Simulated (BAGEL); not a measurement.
**BSiNH5Cl (SMILES BN[SiH2]Cl): HF/3-21G (density fitting with qzvpp-jkfit)**

What is the vertical singlet–triplet gap of BSiNH5Cl at HF/3-21G (density fitting with qzvpp-jkfit)? 

The results are computed with BAGEL 1.2.2.

2 further runs of the same task are left out: 2 that didn't finish.

**1. Starting point**

BSiNH5Cl: 9 atoms, total charge 0, spin state singlet. As SMILES, `BN[SiH2]Cl`. Geometry: relaxed at PBE0-D4/def2-TZVP. This is one conformer, not always the lowest.

Bond lengths: B1–N2 1.403 Å, N2–Si3 1.730 Å, Si3–Cl4 2.055 Å, B1–H5 1.197 Å, B1–H6 1.196 Å, N2–H7 1.011 Å, Si3–H8 1.480 Å, Si3–H9 1.475 Å. Some angles: B1–N2–Si3 125.7°, N2–Si3–Cl4 111.1°, B1–N2–H7 117.2°, Si3–N2–H7 117.1°, N2–B1–H5 118.7°, N2–B1–H6 119.6°, N2–Si3–H8 110.0°, N2–Si3–H9 108.1°, Cl4–Si3–H8 106.1°, Cl4–Si3–H9 108.6°.

**2. A single-point energy at HF/3-21G (density fitting with qzvpp-jkfit)**

Contents of job.json:

```json
{ "bagel": [

{
  "title": "molecule",
  "basis": "3-21g",
  "df_basis": "qzvpp-jkfit",
  "angstrom": true,
  "geometry": [
    { "atom": "B", "xyz": [      -0.106000,       1.571500,       0.033600 ] },
    { "atom": "N", "xyz": [      -0.041100,       0.289600,       0.599200 ] },
    { "atom": "Si", "xyz": [      -0.027500,      -1.200400,      -0.279200 ] },
    { "atom": "Cl", "xyz": [       1.841100,      -2.056000,      -0.253400 ] },
    { "atom": "H", "xyz": [      -0.168500,       1.672300,      -1.157500 ] },
    { "atom": "H", "xyz": [      -0.103900,       2.533000,       0.745600 ] },
    { "atom": "H", "xyz": [       0.022500,       0.231000,       1.606700 ] },
    { "atom": "H", "xyz": [      -0.934100,      -2.175700,       0.366100 ] },
    { "atom": "H", "xyz": [      -0.393800,      -0.911700,      -1.678200 ] }
  ]
},

{
  "title": "hf"
},

{
  "title": "print",
  "file": "orbitals.molden",
  "orbitals": true
}

]}
```

Command:

```
$ BAGEL_NUM_THREADS=1 BAGEL job.json > job.out
```

Standard output:

```text
* using 1 threads per process

  ===============================================================
  ===============================================================

  *** Geometry ***

  { "atom" : "B", "xyz" : [     -0.200311,      2.969705,      0.063495 ] },
  { "atom" : "N", "xyz" : [     -0.077668,      0.547265,      1.132324 ] },
  { "atom" : "Si", "xyz" : [     -0.051967,     -2.268427,     -0.527612 ] },
  { "atom" : "Cl", "xyz" : [      3.479175,     -3.885277,     -0.478857 ] },
  { "atom" : "H", "xyz" : [     -0.318419,      3.160189,     -2.187358 ] },
  { "atom" : "H", "xyz" : [     -0.196343,      4.786676,      1.408980 ] },
  { "atom" : "H", "xyz" : [      0.042519,      0.436527,      3.036223 ] },
  { "atom" : "H", "xyz" : [     -1.765193,     -4.111477,      0.691829 ] },
  { "atom" : "H", "xyz" : [     -0.744174,     -1.722863,     -3.171338 ] },

  Number of auxiliary basis functions:      498

  Since a DF basis is specified, we compute 2- and 3-index integrals:
    o Being stored without compression. Storage requirement is 0.012 GB

  Number of basis functions:       54
  Number of electrons      :       48

    * METHOD: MOLECULE                             0.19

  *** RHF ***

  === Nuclear Repulsion ===
   197.8439525788

      * DIIS with orbital gradients will be used.

  === RHF iteration (3-21g) ===
      0       -826.28482315          0.01922767           0.04
      1       -826.36518229          0.00995944           0.04
      2       -826.38459179          0.00152144           0.04
      3       -826.38530711          0.00026641           0.04
      4       -826.38534832          0.00004102           0.04
      5       -826.38534965          0.00000931           0.04
      6       -826.38534972          0.00000243           0.04
      7       -826.38534972          0.00000070           0.04
      8       -826.38534972          0.00000023           0.04
      9       -826.38534972          0.00000008           0.04
     10       -826.38534972          0.00000002           0.04
     11       -826.38534972          0.00000001           0.04
    * SCF iteration converged.

    * Permanent dipole moment:
           (    0.925004,    -0.152478,    -0.399518) a.u.

    * METHOD: HF                                   0.58

    * METHOD: PRINT                                0.01

  ===============================================================
```

Wall time 0.94 s (1 thread of Arm Neoverse V1, shared host).

**3. The triplet**

Contents of calc.json:

```json
{ "bagel" : [

{
  "title" : "molecule",
  "basis" : "3-21g",
  "df_basis" : "qzvpp-jkfit",
  "angstrom" : true,
  "geometry" : [
    { "atom" : "B", "xyz" : [   -0.106000,    1.571500,    0.033600 ] },
    { "atom" : "N", "xyz" : [   -0.041100,    0.289600,    0.599200 ] },
    { "atom" : "Si", "xyz" : [   -0.027500,   -1.200400,   -0.279200 ] },
    { "atom" : "Cl", "xyz" : [    1.841100,   -2.056000,   -0.253400 ] },
    { "atom" : "H", "xyz" : [   -0.168500,    1.672300,   -1.157500 ] },
    { "atom" : "H", "xyz" : [   -0.103900,    2.533000,    0.745600 ] },
    { "atom" : "H", "xyz" : [    0.022500,    0.231000,    1.606700 ] },
    { "atom" : "H", "xyz" : [   -0.934100,   -2.175700,    0.366100 ] },
    { "atom" : "H", "xyz" : [   -0.393800,   -0.911700,   -1.678200 ] }
  ]
},
{
  "title" : "uhf",
  "nopen" : 2
},
{
  "title" : "print",
  "file" : "orbitals.molden",
  "orbitals" : true
}

]}
```

Command:

```
$ BAGEL_NUM_THREADS=1 BAGEL calc.json > calc.out
```

Standard output:

```text
* using 1 threads per process

  ===============================================================
  ===============================================================

  *** Geometry ***

  { "atom" : "B", "xyz" : [     -0.200311,      2.969705,      0.063495 ] },
  { "atom" : "N", "xyz" : [     -0.077668,      0.547265,      1.132324 ] },
  { "atom" : "Si", "xyz" : [     -0.051967,     -2.268427,     -0.527612 ] },
  { "atom" : "Cl", "xyz" : [      3.479175,     -3.885277,     -0.478857 ] },
  { "atom" : "H", "xyz" : [     -0.318419,      3.160189,     -2.187358 ] },
  { "atom" : "H", "xyz" : [     -0.196343,      4.786676,      1.408980 ] },
  { "atom" : "H", "xyz" : [      0.042519,      0.436527,      3.036223 ] },
  { "atom" : "H", "xyz" : [     -1.765193,     -4.111477,      0.691829 ] },
  { "atom" : "H", "xyz" : [     -0.744174,     -1.722863,     -3.171338 ] },

  Number of auxiliary basis functions:      498

  Since a DF basis is specified, we compute 2- and 3-index integrals:
    o Being stored without compression. Storage requirement is 0.012 GB

  Number of basis functions:       54
  Number of electrons      :       48

    * METHOD: MOLECULE                             0.19

  *** Open-shell HF ***

  === Nuclear Repulsion ===
   197.8439525788

      * DIIS with orbital gradients will be used.

  === UHF iteration (3-21g) ===
      0       -825.89418661          0.04597008           0.08
      1       -826.03560382          0.02961397           0.08
      2       -826.09210313          0.01979347           0.08
      3       -826.11602902          0.00343016           0.08
      4       -826.12166859          0.00181590           0.08
      5       -826.12352520          0.00089306           0.08
      6       -826.12401068          0.00070596           0.08
      7       -826.12446247          0.00051036           0.08
      8       -826.12486403          0.00032349           0.08
      9       -826.12504229          0.00015484           0.08
[... 20 lines of this table left out ...]
     30       -826.12507680          0.00000004           0.08
     31       -826.12507680          0.00000003           0.08
     32       -826.12507680          0.00000002           0.08
     33       -826.12507680          0.00000001           0.08
    * SCF iteration converged.

    * S^2 (UHF) is 2.0157

    * Permanent dipole moment:
           (    0.976612,    -0.745820,    -0.364009) a.u.

    * METHOD: UHF                                  2.72

    * METHOD: PRINT                                0.01

  ===============================================================
```

It took 3.3 s on 1 thread of Arm Neoverse V1, shared host.

**4. Outcome**

Level: HF/3-21G (density fitting with qzvpp-jkfit).

| quantity | value |
| --- | --- |
| singlet: total energy | -826.38535 Eh |
| singlet: dipole moment | 2.59 D |
| singlet: HOMO energy | -12.18 eV |
| singlet: LUMO energy | 3.44 eV |
| singlet: HOMO–LUMO gap | 15.61 eV |
| triplet: total energy | -826.12508 Eh |
| triplet: dipole moment | 3.26 D |
| triplet: ⟨S²⟩ | 2.016 |
| vertical energy of the triplet above the singlet | 7.082 eV |

What this shows: At this shape the triplet lies 7.08 eV (683 kJ/mol) above the singlet.
